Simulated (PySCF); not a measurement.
# C₇H₁₁N: a tour of settings, part 2 of 2

PySCF 2.14.0. Atoms count from 0.

## Step 5: Indirect couplings: CAM-B3LYP/LANL2DZ

The job: settings as JSON, then the geometry in Å.

```
{"job": {"kind": "j", "xc": "CAM-B3LYP", "basis": "LANL2DZ", "scf": {"guess": "1e", "max_cycle": 77}}, "charge": 0, "multiplicity": 1}
C     -1.222371     1.950535     0.042090
C     -0.751874     0.782355     0.472918
C     -0.586050     0.557532     1.861788
N     -0.444761     0.365881     2.983464
C     -0.375218    -0.368810    -0.425657
C     -1.286684    -1.563622    -0.134924
C      1.098186    -0.748837    -0.226684
C      2.041432     0.394051    -0.581988
H     -1.487746     2.744519     0.720400
H     -1.354775     2.144113    -1.009494
H     -0.521194    -0.051580    -1.464332
H     -2.330813    -1.292102    -0.279368
H     -1.047157    -2.388402    -0.802376
H     -1.156031    -1.899673     0.892076
H      1.256963    -1.043356     0.813351
H      1.320467    -1.613313    -0.856138
H      3.075769     0.078902    -0.470522
H      1.873728     1.249168     0.069427
H      1.888325     0.711888    -1.611492
```

With the program's defaults for keys left out, this is: CAM-B3LYP/LANL2DZ indirect spin-spin coupling, non-relativistic, gas phase.

Log:

```text
final grid: 148544 points
cycle   1  E = -256.2950964275  dE =  1.818e+01  |g| = 7.212e+00  |ddm| = 1.110e+02
cycle   2  E = -264.1347927445  dE = -7.840e+00  |g| = 6.913e+00  |ddm| = 1.088e+02
cycle   3  E = -307.1574781135  dE = -4.302e+01  |g| = 5.727e+00  |ddm| = 3.906e+01
cycle   4  E = -314.0117134044  dE = -6.854e+00  |g| = 4.821e+00  |ddm| = 2.432e+01
cycle   5  E = -327.3531940467  dE = -1.334e+01  |g| = 1.221e+00  |ddm| = 1.655e+01
cycle   6  E = -327.3628125686  dE = -9.619e-03  |g| = 1.374e+00  |ddm| = 2.413e+00
cycle   7  E = -327.7666792562  dE = -4.039e-01  |g| = 4.355e-01  |ddm| = 1.145e+00
cycle   8  E = -327.7817238572  dE = -1.504e-02  |g| = 3.965e-01  |ddm| = 5.015e-01
cycle   9  E = -327.8094349002  dE = -2.771e-02  |g| = 2.332e-01  |ddm| = 3.844e-01
cycle  10  E = -327.8247571836  dE = -1.532e-02  |g| = 1.061e-01  |ddm| = 2.883e-01
cycle  11  E = -327.8287070430  dE = -3.950e-03  |g| = 2.908e-02  |ddm| = 2.113e-01
cycle  12  E = -327.8289480256  dE = -2.410e-04  |g| = 8.281e-03  |ddm| = 4.883e-02
cycle  13  E = -327.8289671312  dE = -1.911e-05  |g| = 1.883e-03  |ddm| = 1.152e-02
cycle  14  E = -327.8289681833  dE = -1.052e-06  |g| = 3.906e-04  |ddm| = 3.457e-03
cycle  15  E = -327.8289682439  dE = -6.058e-08  |g| = 8.202e-05  |ddm| = 1.131e-03
cycle  16  E = -327.8289682463  dE = -2.345e-09  |g| = 4.070e-05  |ddm| = 1.362e-04
cycle  17  E = -327.8289682469  dE = -6.492e-10  |g| = 1.528e-05  |ddm| = 8.407e-05
converged SCF energy = -327.8289682469

Indirect spin-spin couplings (Hz)
  i      j    bonds     total        FC       PSO       DSO        SD
  0 C    1 C    1     91.237   101.338   -10.332     0.231         -
  0 C    2 C    2     -6.240    -6.519     0.272     0.006         -
  0 C    3 N    3     -3.982    -3.272     0.425     0.036    -1.171
  0 C    4 C    2     -1.850    -1.494    -0.350    -0.007         -
  0 C    5 C    3      5.028     4.968     0.106    -0.046         -
  0 C    6 C    3      4.245     4.225     0.066    -0.046         -
  0 C    8 H    1    179.441   178.846    -0.158     0.753         -
  0 C    9 H    1    178.227   177.633    -0.176     0.769         -
  0 C   10 H    3      6.144     6.381    -0.367     0.130         -
  0 C   11 H    4     -0.319    -0.342     0.023    -0.001         -
  0 C   12 H    4      0.843     1.027     0.132    -0.316         -
  0 C   13 H    4     -0.536    -0.401     0.130    -0.265         -
  0 C   14 H    4     -0.530    -0.373     0.112    -0.269         -
  0 C   15 H    4      0.424     0.623     0.134    -0.332         -
  0 C   17 H    5      0.482     0.277     0.007     0.198         -
  1 C    2 C    1     93.835    95.915    -2.416     0.336         -
  1 C    3 N    2      5.686     4.302     0.479     0.052     0.853
  1 C    4 C    1     58.995    59.963    -1.285     0.316         -
  1 C    5 C    2     -4.327    -4.214    -0.167     0.054         -
  1 C    6 C    2     -3.547    -3.473    -0.139     0.066         -
  1 C    7 C    3      0.997     0.965    -0.018     0.050         -
  1 C    8 H    2     -8.138    -6.171    -1.626    -0.341         -
  1 C    9 H    2     -4.598    -2.538    -1.758    -0.301         -
  1 C   10 H    2     -2.740    -2.569    -0.298     0.128         -
  1 C   11 H    3      2.009     1.845    -0.040     0.204         -
  1 C   12 H    3      8.584     8.798     0.124    -0.338         -
  1 C   13 H    3      3.357     3.295    -0.095     0.156         -
  1 C   14 H    3      3.704     3.604    -0.090     0.189         -
  1 C   15 H    3      8.249     8.446     0.135    -0.332         -
  1 C   16 H    4     -0.254    -0.141     0.096    -0.209         -
  1 C   17 H    4      0.268    -0.135    -0.069     0.472         -
  2 C    3 N    1    -24.182   -19.034     1.004    -0.048    -6.104
  2 C    4 C    2     -0.643    -0.700    -0.010     0.067         -
  2 C    5 C    3      2.112     2.075    -0.011     0.047         -
  2 C    6 C    3      1.877     1.834    -0.018     0.061         -
  2 C    8 H    3     10.773    10.581     0.015     0.177         -
  2 C    9 H    3     14.658    14.917     0.150    -0.409         -
  2 C   10 H    3      7.289     7.457     0.168    -0.336         -
  2 C   15 H    4     -0.337    -0.209     0.088    -0.216         -
  2 C   17 H    5      0.263     0.033    -0.098     0.328         -
  3 N    4 C    3     -0.952    -1.029     0.041     0.023     0.014
  3 N    5 C    4      0.330     0.285     0.013     0.011     0.020
  3 N    6 C    4      0.207     0.164     0.016     0.007     0.020
  3 N    8 H    4      1.160     0.901     0.176     0.059     0.024
  3 N    9 H    4      0.792     0.483     0.011     0.174     0.123
  3 N   10 H    4     -0.297    -0.411    -0.085     0.171     0.027
  4 C    5 C    1     46.965    46.910    -0.181     0.236         -
  4 C    6 C    1     47.786    47.965    -0.445     0.267         -
  4 C    7 C    2     -0.798    -0.671    -0.160     0.034         -
  4 C    8 H    3      9.313     9.679     0.034    -0.400         -
  4 C    9 H    3      7.328     7.404    -0.196     0.120         -
  4 C   10 H    1    156.185   154.503     0.384     1.298         -
  4 C   11 H    2     -4.168    -4.165     0.017    -0.020         -
  4 C   12 H    2     -3.357    -3.414     0.078    -0.021         -
  4 C   13 H    2     -4.957    -5.071     0.105     0.009         -
  4 C   14 H    2     -4.364    -4.481     0.046     0.071         -
  4 C   15 H    2     -3.246    -3.299     0.006     0.047         -
  4 C   16 H    3     10.140    10.398     0.090    -0.348         -
  4 C   17 H    3      2.058     2.005    -0.046     0.098         -
  4 C   18 H    3      2.910     2.823    -0.054     0.141         -
  5 C    6 C    2     -0.742    -0.596    -0.172     0.026         -
  5 C    7 C    3      5.095     5.159    -0.003    -0.062         -
  5 C    8 H    4     -1.725    -1.565     0.117    -0.277         -
  5 C    9 H    4     -1.868    -1.796     0.058    -0.131         -
  5 C   10 H    2     -3.979    -3.929     0.017    -0.068         -
  5 C   11 H    1    143.970   142.397     0.754     0.819         -
  5 C   12 H    1    143.112   141.532     0.770     0.809         -
  5 C   13 H    1    146.226   144.701     0.658     0.867         -
  5 C   14 H    3      2.265     2.202    -0.014     0.076         -
  5 C   15 H    3      2.773     2.688    -0.006     0.091         -
  5 C   16 H    4      0.337     0.488     0.122    -0.273         -
  5 C   17 H    4     -0.489    -0.352     0.109    -0.245         -
  5 C   18 H    4     -0.395    -0.285     0.095    -0.205         -
  6 C    7 C    1     46.509    46.481    -0.169     0.197         -
  6 C    8 H    4     -1.185    -1.023     0.115    -0.276         -
  6 C    9 H    4     -1.368    -1.299     0.069    -0.138         -
  6 C   10 H    2     -3.903    -3.944     0.025     0.016         -
  6 C   11 H    3      9.398     9.659     0.122    -0.383         -
  6 C   12 H    3      2.350     2.289    -0.025     0.087         -
  6 C   13 H    3      2.910     2.831    -0.028     0.108         -
  6 C   14 H    1    149.425   147.822     0.506     1.098         -
  6 C   15 H    1    147.429   145.780     0.610     1.040         -
  6 C   16 H    2     -3.389    -3.377     0.120    -0.132         -
  6 C   17 H    2     -4.841    -4.895     0.135    -0.081         -
  6 C   18 H    2     -4.786    -4.799     0.124    -0.111         -
  7 C   10 H    3      2.751     2.641     0.019     0.091         -
  7 C   11 H    4      1.316     1.480     0.133    -0.296         -
  7 C   12 H    4     -0.218    -0.109     0.093    -0.202         -
  7 C   13 H    4     -0.331    -0.218     0.109    -0.221         -
  7 C   14 H    2     -4.039    -4.008     0.083    -0.114         -
  7 C   15 H    2     -4.271    -4.203     0.084    -0.151         -
  7 C   16 H    1    141.776   140.195     0.833     0.748         -
  7 C   17 H    1    143.488   141.921     0.738     0.829         -
  7 C   18 H    1    142.072   140.473     0.800     0.799         -
  8 H    9 H    2     -6.374    -4.239     1.045    -3.180         -
  8 H   10 H    4     -1.136    -0.017     0.345    -1.464         -
  8 H   11 H    5     -0.249     0.201     0.188    -0.638         -
  8 H   12 H    5     -0.928    -0.058     0.468    -1.338         -
  8 H   13 H    5     -0.541     0.120     0.327    -0.988         -
  8 H   14 H    5     -0.560     0.106     0.330    -0.996         -
  8 H   15 H    5     -0.645     0.247     0.490    -1.382         -
  8 H   16 H    6     -0.594     0.028     0.326    -0.948         -
  8 H   18 H    6     -0.450    -0.002     0.193    -0.641         -
  9 H   10 H    4      0.481    -0.619    -0.871     1.971         -
  9 H   11 H    5      0.159     0.140    -0.076     0.095         -
  9 H   12 H    5     -0.819    -0.314     0.289    -0.794         -
  9 H   13 H    5     -0.630     0.126     0.403    -1.158         -
  9 H   14 H    5     -0.641     0.130     0.419    -1.190         -
  9 H   15 H    5     -0.494     0.053     0.324    -0.870         -
  9 H   16 H    6     -0.516     0.056     0.304    -0.875         -
  9 H   17 H    6      0.159     0.038    -0.119     0.240         -
  9 H   18 H    6      0.415     0.030    -0.259     0.644         -
 10 H   11 H    3      3.508     3.617    -0.009    -0.100         -
 10 H   12 H    3      3.360     3.486    -0.023    -0.104         -
 10 H   13 H    3     11.184    12.906     0.804    -2.526         -
 10 H   14 H    3      9.656    11.338     0.790    -2.472         -
 10 H   15 H    3      2.979     3.060    -0.038    -0.042         -
 10 H   16 H    4     -1.143    -0.270     0.448    -1.320         -
 10 H   17 H    4     -0.501    -0.258     0.080    -0.322         -
 10 H   18 H    4      0.773    -0.223    -0.683     1.679         -
 11 H   12 H    2    -16.485   -15.004     0.816    -2.297         -
 11 H   13 H    2    -16.494   -15.115     0.727    -2.107         -
 11 H   14 H    4     -1.217    -0.324     0.504    -1.397         -
 11 H   15 H    4     -0.898    -0.002     0.490    -1.386         -
 11 H   16 H    5     -0.443     0.305     0.502    -1.251         -
 11 H   17 H    5     -0.684    -0.094     0.456    -1.047         -
 11 H   18 H    5     -0.595    -0.105     0.375    -0.866         -
 12 H   13 H    2    -16.692   -15.292     0.761    -2.161         -
 12 H   14 H    4     -0.552    -0.275     0.091    -0.368         -
 12 H   15 H    4      0.789    -0.130    -0.658     1.577         -
 12 H   16 H    5     -0.475    -0.011     0.326    -0.790         -
 12 H   17 H    5     -0.615     0.057     0.461    -1.133         -
 12 H   18 H    5     -0.213     0.066     0.205    -0.485         -
 13 H   14 H    4      0.776    -0.202    -0.665     1.642         -
 13 H   15 H    4     -0.476    -0.293     0.031    -0.213         -
 13 H   16 H    5     -0.548    -0.065     0.353    -0.837         -
 13 H   17 H    5     -0.376     0.025     0.306    -0.707         -
 13 H   18 H    5     -0.544     0.118     0.461    -1.123         -
 14 H   15 H    2    -16.098   -15.090     0.642    -1.650         -
 14 H   16 H    3      2.883     3.166    -0.007    -0.275         -
 14 H   17 H    3      4.221     4.358    -0.072    -0.064         -
 14 H   18 H    3     12.136    13.977     0.767    -2.608         -
 15 H   16 H    3      3.671     3.958     0.004    -0.290         -
 15 H   17 H    3     12.497    14.354     0.768    -2.625         -
 15 H   18 H    3      3.457     3.784     0.063    -0.389         -
 16 H   17 H    2    -16.948   -15.465     0.798    -2.281         -
 16 H   18 H    2    -16.623   -15.086     0.859    -2.396         -
 17 H   18 H    2    -16.154   -14.734     0.724    -2.144         -
```

Run time: 27 s. Hardware: 1 thread of Intel Xeon Platinum 8488C, shared host; peak memory 0.66 GiB.

Despite a poor start guess, the SCF converged in 17 cycles.

The basis is not made for couplings: without tight functions at the nuclei these values are rough.

Couplings of 1 Hz or more over one to four bonds, nine at most for each number, with means over like pairs (isotopes 13C, 1H, 15N):

| pair | bonds | J (Hz) | Fermi contact (Hz) | dihedral (°) |
| --- | --- | --- | --- | --- |
| C0–H8 | 1 | 179.4 | 178.8 | – |
| C0–H9 | 1 | 178.2 | 177.6 | – |
| C4–H10 | 1 | 156.2 | 154.5 | – |
| C6–H14 | 1 | 149.4 | 147.8 | – |
| C6–H15 | 1 | 147.4 | 145.8 | – |
| C5–H11 | 1 | 144.4 | 142.9 | – |
| C7–H16 | 1 | 142.4 | 140.9 | – |
| C1–C2 | 1 | 93.8 | 95.9 | – |
| C0–C1 | 1 | 91.2 | 101.3 | – |
| H16–H17 | 2 | -16.6 | -15.1 | – |
| H11–H12 | 2 | -16.6 | -15.1 | – |
| H14–H15 | 2 | -16.1 | -15.1 | – |
| C1–H8 | 2 | -8.1 | -6.2 | – |
| H8–H9 | 2 | -6.4 | -4.2 | – |
| C0–C2 | 2 | -6.2 | -6.5 | – |
| C1–N3 | 2 | 5.7 | 4.3 | – |
| C1–H9 | 2 | -4.6 | -2.5 | – |
| C4–H14 | 2 | -4.4 | -4.5 | – |
| C2–H9 | 3 | 14.7 | 14.9 | 180 |
| C2–H8 | 3 | 10.8 | 10.6 | 0 |
| H10–H14 | 3 | 9.7 | 11.3 | 179 |
| C4–H8 | 3 | 9.3 | 9.7 | 179 |
| C1–H15 | 3 | 8.2 | 8.4 | 177 |
| C4–H9 | 3 | 7.3 | 7.4 | -1 |
| C2–H10 | 3 | 7.3 | 7.5 | -178 |
| H15–H16 | 3 | 6.5 | 7.4 | – |
| H14–H16 | 3 | 6.4 | 7.2 | – |
| C5–H9 | 4 | -1.9 | -1.8 | – |
| C5–H8 | 4 | -1.7 | -1.6 | – |
| C6–H9 | 4 | -1.4 | -1.3 | – |
| C6–H8 | 4 | -1.2 | -1.0 | – |
| N3–H8 | 4 | 1.2 | 0.9 | – |
| H8–H10 | 4 | -1.1 | 0.0 | – |

Means hide unlike values in this fixed geometry: H15–H16 from 3.5 to 12.5 Hz; H14–H16 from 2.9 to 12.1 Hz. They hold only if the pairs exchange fast.

The spin-dipole term was solved for some atoms only; pairs without it lack that part.

Quadrupole couplings from the field gradients of the same density:

| atom | isotope | eQq/h (MHz) | η |
| --- | --- | --- | --- |
| N3 | 14N | -3.070 | 0.05 |

Joined with the shifts from before (PBE0/pcSseg-1, scaled to CDCl3), the couplings predict the line list below for 400 MHz.

¹H NMR δ 5.93 (dd, J = 6.4, 1.1 Hz, 1H), 5.84 (d, J = 6.4 Hz, 1H), 2.02 (m, 1H), 1.65 (m, 1H), 1.41 (m, 1H), 1.32 (d, J = 6.0 Hz, 3H), 0.98 (t, J = 6.5 Hz, 3H).

## Step 6: NMR shieldings: PBE0/def2-SVP

Same as in step 5 but for these lines:

```diff
@@ -1,2 +1,2 @@
-{"job": {"kind": "j", "xc": "CAM-B3LYP", "basis": "LANL2DZ", "scf": {"guess": "1e", "max_cycle": 77}}, "charge": 0, "multiplicity": 1}
+{"job": {"kind": "nmr", "xc": "PBE0", "basis": "def2-SVP", "pop": true, "grid": 3, "scf": {"damp": 0.3}}, "charge": 0, "multiplicity": 1}
 C     -1.222371     1.950535     0.042090
```

Method: GIAO PBE0/def2-SVP NMR shielding, non-relativistic, gas phase.

Log:

```text
damping 0.30 in the first 6 cycles
final grid: 220616 points
cycle   1  E = -327.3866869390  dE =  8.362e-01  |g| = 4.806e-01  |ddm| = 4.556e+00
cycle   2  E = -327.3915144315  dE = -4.827e-03  |g| = 5.084e-01  |ddm| = 8.172e-01
cycle   3  E = -327.3518119136  dE =  3.970e-02  |g| = 6.598e-01  |ddm| = 8.296e-01
cycle   4  E = -327.2665999217  dE =  8.521e-02  |g| = 8.905e-01  |ddm| = 1.171e+00
cycle   5  E = -327.1418978162  dE =  1.247e-01  |g| = 1.167e+00  |ddm| = 1.539e+00
cycle   6  E = -326.0563556515  dE =  1.086e+00  |g| = 2.295e+00  |ddm| = 3.946e+00
cycle   7  E = -323.9767218343  dE =  2.080e+00  |g| = 3.628e+00  |ddm| = 6.110e+00
cycle   8  E = -327.3948712107  dE = -3.418e+00  |g| = 4.573e-01  |ddm| = 4.070e+00
cycle   9  E = -327.4175528978  dE = -2.268e-02  |g| = 3.442e-01  |ddm| = 6.922e-01
cycle  10  E = -327.4477473544  dE = -3.019e-02  |g| = 5.629e-02  |ddm| = 4.022e-01
cycle  11  E = -327.4484921468  dE = -7.448e-04  |g| = 2.127e-02  |ddm| = 7.120e-02
cycle  12  E = -327.4486010493  dE = -1.089e-04  |g| = 4.334e-03  |ddm| = 2.972e-02
cycle  13  E = -327.4486059887  dE = -4.939e-06  |g| = 1.198e-03  |ddm| = 7.517e-03
cycle  14  E = -327.4486063366  dE = -3.479e-07  |g| = 2.140e-04  |ddm| = 1.569e-03
cycle  15  E = -327.4486063465  dE = -9.938e-09  |g| = 7.306e-05  |ddm| = 2.500e-04
cycle  16  E = -327.4486063476  dE = -1.148e-09  |g| = 1.495e-05  |ddm| = 7.385e-05
cycle  17  E = -327.4486063477  dE = -4.593e-11  |g| = 4.956e-06  |ddm| = 2.387e-05
converged SCF energy = -327.4486063477

GIAO shielding tensors (ppm)
atom      isotropic    diamagn.    paramagn.     s11        s22        s33       span
  0 C       65.797     250.053    -184.256    -47.354     76.756    167.991    215.345
  1 C       66.583     259.556    -192.973    -41.989     84.011    157.728    199.717
  2 C       85.006     274.967    -189.961    -22.065    -13.547    290.629    312.694
  3 N      -22.681     328.918    -351.599   -161.769   -148.728    242.454    404.223
  4 C      150.520     248.349     -97.829    139.646    152.608    159.305     19.659
  5 C      173.731     245.530     -71.799    157.292    169.387    194.513     37.220
  6 C      166.717     248.373     -81.655    156.053    161.697    182.403     26.350
  7 C      182.139     246.404     -64.265    172.071    180.291    194.055     21.984
  8 H       25.902      29.982      -4.080     21.849     25.146     30.712      8.862
  9 H       25.974      32.534      -6.560     21.705     25.473     30.745      9.040
 10 H       29.807      34.804      -4.997     27.312     28.485     33.623      6.311
 11 H       30.783      29.867       0.916     26.559     28.339     37.451     10.893
 12 H       30.743      30.213       0.530     26.447     28.482     37.300     10.854
 13 H       30.378      31.580      -1.203     26.719     29.608     34.806      8.086
 14 H       30.187      34.193      -4.007     26.823     29.566     34.171      7.347
 15 H       30.447      32.179      -1.733     25.252     30.112     35.976     10.723
 16 H       30.794      28.811       1.984     26.194     27.846     38.343     12.150
 17 H       30.866      32.335      -1.469     26.052     31.111     35.433      9.381
 18 H       31.312      31.394      -0.082     27.141     29.251     37.545     10.403
```

Run time: 41 s. Hardware: 1 thread of Intel Xeon Platinum 8488C, shared host; peak memory 0.78 GiB.

In short: δ C0 130.4, C1 129.6, C2 111.2, C4 45.6, H8 5.90, H9 5.83 ppm.

## Step 7: Side by side: NMR shifts

Shifts (ppm) of some atoms, chosen among heavy atoms and hydrogens apart, with basis size and wall time:

| run | C0 | C1 | C2 | C4 | H8 | H9 | N3 | functions | time |
| --- | --- | --- | --- | --- | --- | --- | --- | --- | --- |
| PBE0/pcSseg-1 | 138.6 | 137.5 | 122.2 | 48.6 | 6.18 | 6.09 | 320.5 | 191 | 29 s |
| PBE0/def2-SVP | 130.4 | 129.6 | 111.2 | 45.6 | 5.90 | 5.83 | 294.6 | 167 | 41 s |

## Step 8: What came out

This closing draws on all 2 parts.

```
                                                              quantity                                            value
                                ¹³C shifts against TMS (PBE0/pcSseg-1)  138.6, 137.5, 122.2, 48.6, 31.6, 24.0, 15.1 ppm
¹H shifts against TMS (PBE0/pcSseg-1, means over atoms taken as alike)     6.18, 6.09, 2.03, 1.64, 1.39, 1.29, 0.93 ppm
                                ¹⁵N shifts against NH3 (PBE0/pcSseg-1)                                        320.5 ppm
                                       lowest singlet (PBE0/def2-SVPD)                      6.26 eV (198 nm), f = 0.282
                                                        lowest triplet                                          3.70 eV
                     largest coupling of the table (CAM-B3LYP/LANL2DZ)                          ¹J(C,H) C0–H8, 179.4 Hz
                                              range of the shift of N3                               294.6 to 320.5 ppm
```

Single values in the summary come from the first sound run of each kind (PBE0/pcSseg-1; PBE0/def2-SVPD; CAM-B3LYP/LANL2DZ), which need not be the best level. The most deshielded carbon is C0 (terminal =CH2 carbon), at 138.6 ppm: an sp2 carbon of a C=C bond. At PBE0/pcSseg-1: Shielding is most anisotropic at N3 (span 442 ppm, paramagnetic term -395 ppm). The lowest singlet, at 6.26 eV, is HOMO→LUMO 0.92 and is bright. The lowest triplet lies 2.57 eV below the lowest singlet (triplets in Tamm-Dancoff, singlets in full TDDFT). Of the pairs tabulated at CAM-B3LYP/LANL2DZ, C0–H8 couples most strongly (179.4 Hz; Fermi contact 178.8 Hz). Couplings across rotatable bonds belong to this one conformer; where others are populated, the observed values are averages. In ppm, N3 moves most: its shift spreads over 25.9 ppm, from 294.6 (PBE0/def2-SVP) to 320.5 (PBE0/pcSseg-1). Couplings from bases without tight functions are rough.
